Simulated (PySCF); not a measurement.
**One shape, several levels: C2H9BClP (SMILES [PH3+][BH2-]CCCl)**

Wanted: a comparison of 6 runs (HF/3-21G, B3LYP/6-31G*, BP86/pcseg-1, PBE0/def2-SVP, r2SCAN/def2-SVP, PBE0/6-311+G**) of C2H9BClP. The job is set up through a Python script.

The calculation is run with PySCF 2.14.0.

## (1) The system as given

C2H9BClP has 14 atoms, charge 0, and is taken as a singlet. SMILES: `[PH3+][BH2-]CCCl`. Geometry: relaxed at GFN2-xTB. This is one conformer, not always the lowest.

Bond lengths: P1–B2 1.932 Å, B2–C3 1.638 Å, C3–C4 1.512 Å, C4–Cl5 1.797 Å, P1–H6 1.385 Å, P1–H7 1.383 Å, P1–H8 1.383 Å, B2–H9 1.191 Å, B2–H10 1.193 Å, C3–H11 1.094 Å, C3–H12 1.091 Å, C4–H13 1.094 Å, C4–H14 1.089 Å. Some angles: P1–B2–C3 107.4°, B2–C3–C4 112.4°, C3–C4–Cl5 112.2°, P1–B2–H9 105.3°, P1–B2–H10 102.6°, C3–B2–H9 114.7°, C3–B2–H10 112.7°, B2–P1–H6 123.8°, B2–P1–H7 118.6°, B2–P1–H8 117.9°.

## (2) Energy and gradient at HF/3-21G (run 1)

calc.py

```python
from pyscf import gto

mol = gto.Mole()
mol.atom = '''
P     -0.509340    -1.175390     1.299610
B      0.979340    -0.123190     0.658320
C      0.671980     0.260710    -0.903930
C     -0.489960     1.218220    -1.043230
Cl    -0.882750     1.565050    -2.762610
H     -1.787410    -0.672730     1.476240
H     -0.870380    -2.309860     0.595460
H     -0.393910    -1.767040     2.544040
H      1.046760     0.809330     1.396830
H      1.899590    -0.873960     0.775470
H      0.460570    -0.636710    -1.493270
H      1.556480     0.718680    -1.349150
H     -1.406710     0.805480    -0.611220
H     -0.274270     2.181430    -0.582540
'''
mol.max_memory = 1860
mol.spin = 0
mol.basis = '3-21g'
mol.verbose = 4
mol.build()

myscf = mol.RHF()
myscf.conv_tol = 1e-10
myscf.kernel()
if not myscf.converged:
    myscf = myscf.newton().run(myscf.mo_coeff, myscf.mo_occ)

energy = myscf.e_tot
print('E(%s) = %.9f' % ('HF', energy))
grad = myscf.nuc_grad_method().kernel()
dip = myscf.dip_moment()
pop, q = myscf.mulliken_pop()
```

On the command line:

```
OMP_NUM_THREADS=1 python calc.py
```

What it wrote:

```text
PySCF version 2.14.0

[... 68 lines left out ...]
converged SCF energy = -901.311414063367
[... 12 lines left out ...]
Dipole moment(X, Y, Z, Debye): -2.28010, -3.26983,  4.32298
[... 86 lines left out ...]
charge of   13H =      0.27165
```

Wall time 2.9 s (1 thread of Intel Xeon 6975P-C (Granite Rapids), shared host); peak memory 0.14 GiB.

## (3) Energy and gradient at B3LYP/6-31G(d) (spherical functions) (run 2)

calc.py

```python
import pyscf.grad
from pyscf import gto, dft

molecule = gto.M(
    atom=[
    ('P', (-0.509340, -1.175390, 1.299610)),
    ('B', (0.979340, -0.123190, 0.658320)),
    ('C', (0.671980, 0.260710, -0.903930)),
    ('C', (-0.489960, 1.218220, -1.043230)),
    ('Cl', (-0.882750, 1.565050, -2.762610)),
    ('H', (-1.787410, -0.672730, 1.476240)),
    ('H', (-0.870380, -2.309860, 0.595460)),
    ('H', (-0.393910, -1.767040, 2.544040)),
    ('H', (1.046760, 0.809330, 1.396830)),
    ('H', (1.899590, -0.873960, 0.775470)),
    ('H', (0.460570, -0.636710, -1.493270)),
    ('H', (1.556480, 0.718680, -1.349150)),
    ('H', (-1.406710, 0.805480, -0.611220)),
    ('H', (-0.274270, 2.181430, -0.582540)),
],
    max_memory=1860,
    basis='6-31g*',
    verbose=4,
)

calc0 = dft.RKS(molecule, xc='b3lyp')
calc0.grids.level = 5
calc0.conv_tol = 1e-10
calc0.kernel()
if not calc0.converged:
    calc0 = calc0.newton().run(calc0.mo_coeff, calc0.mo_occ)

e_tot = calc0.e_tot
print('Final energy', e_tot)
grad = calc0.Gradients().kernel()
dip = calc0.dip_moment()
pop, q = calc0.mulliken_pop()
```

On the command line:

```
OMP_NUM_THREADS=1 python calc.py
```

What it wrote:

```text
PySCF version 2.14.0

[... 82 lines left out ...]
converged SCF energy = -908.003699091854
Final energy -908.0036990918536
[... 12 lines left out ...]
Dipole moment(X, Y, Z, Debye): -2.04900, -2.91078,  3.64919
[... 111 lines left out ...]
charge of   13H =      0.19247
```

Run time: 50 s. Hardware: 1 thread of Intel Xeon 6975P-C (Granite Rapids), shared host; peak memory 0.96 GiB.

Runs 3 to 5 aren't shown in full; the table further down has their settings and results.

## (4) Energy and forces at PBE0/6-311+G(d,p) (run 6)

input.py

```python
from pyscf import gto, dft

molecule = gto.Mole()
molecule.atom = '''
P     -0.962513    -2.221165     2.455907
B      1.850684    -0.232795     1.244045
C      1.269858     0.492670    -1.708180
C     -0.925890     2.302102    -1.971419
Cl    -1.668156     2.957516    -5.220576
H     -3.377715    -1.271275     2.789689
H     -1.644780    -4.365003     1.125256
H     -0.744382    -3.339222     4.807539
H      1.978090     1.529412     2.639626
H      3.589705    -1.651545     1.465426
H      0.870351    -1.203208    -2.821871
H      2.941321     1.358108    -2.549524
H     -2.658297     1.522137    -1.155038
H     -0.518295     4.122305    -1.100841
'''
molecule.verbose = 3
molecule.max_memory = 1860
molecule.basis = '6-311+g**'
molecule.spin = 0
molecule.unit = 'bohr'
molecule.build()

mf = dft.RKS(molecule)
mf.xc = 'pbe0'
mf.conv_tol = 1e-10
mf.grids.level = 5
mf.kernel()
if not mf.converged:
    mf = mf.newton().run(mf.mo_coeff, mf.mo_occ)

e_final = mf.e_tot
print('E(%s) = %.9f' % ('PBE0', e_final))
grad = mf.nuc_grad_method().kernel()
dip = mf.dip_moment()
pop, q = mf.mulliken_pop()
```

On the command line:

```
OMP_NUM_THREADS=1 python input.py
```

What it wrote:

```text
converged SCF energy = -907.637593959032
[... 9 lines left out ...]
Dipole moment(X, Y, Z, Debye): -2.09397, -3.00273,  3.73137
[... 195 lines left out ...]
charge of   13H =      0.23572
```

Wall time 2 min (1 thread of Intel Xeon 6975P-C (Granite Rapids), shared host); peak memory 2.5 GiB.

## (5) The series

| run | level | integration grid | energy (Eh) | dipole moment (D) | HOMO energy (eV) | LUMO energy (eV) | wall time |
| --- | --- | --- | --- | --- | --- | --- | --- |
| 1 | HF/3-21G | – | -901.311414 | 5.88 | -10.87 | 4.02 | 2.9 s |
| 2 | B3LYP/6-31G* (spherical functions) | 5 | -908.003699 | 5.10 | -7.32 | 0.16 | 50 s |
| 3 | BP86/pcseg-1 | 5 | -908.036914 | 5.16 | -6.55 | -0.94 | 58 s |
| 4 | PBE0/def2-SVP | 5 | -907.262845 | 5.09 | -7.55 | 0.31 | 43 s |
| 5 | r2SCAN/def2-SVP | 5 | -907.552808 | 5.06 | -6.50 | -0.32 | 69 s |
| 6 | PBE0/6-311+G** | 5 | -907.637594 | 5.23 | -7.80 | -0.54 | 2 min |

## (6) Results

| quantity | value |
| --- | --- |
| run 6: total energy | -907.63759 Eh |
| run 6: dipole moment | 5.23 D |
| run 6: HOMO energy | -7.80 eV |
| run 6: LUMO energy | -0.54 eV |
| run 6: HOMO–LUMO gap | 7.26 eV |
| run 6: largest force on an atom | 0.984 eV/Å |

The dipole moment (its size) runs from 5.06 D (r2SCAN/def2-SVP) to 5.88 D (HF/3-21G). The two ends differ in method and basis. The HOMO–LUMO gap runs from 5.62 eV (BP86/pcseg-1) to 14.89 eV (HF/3-21G). Totals of different functionals can't be ranked against each other. All runs together took 5.7 min, the longest 2 min.
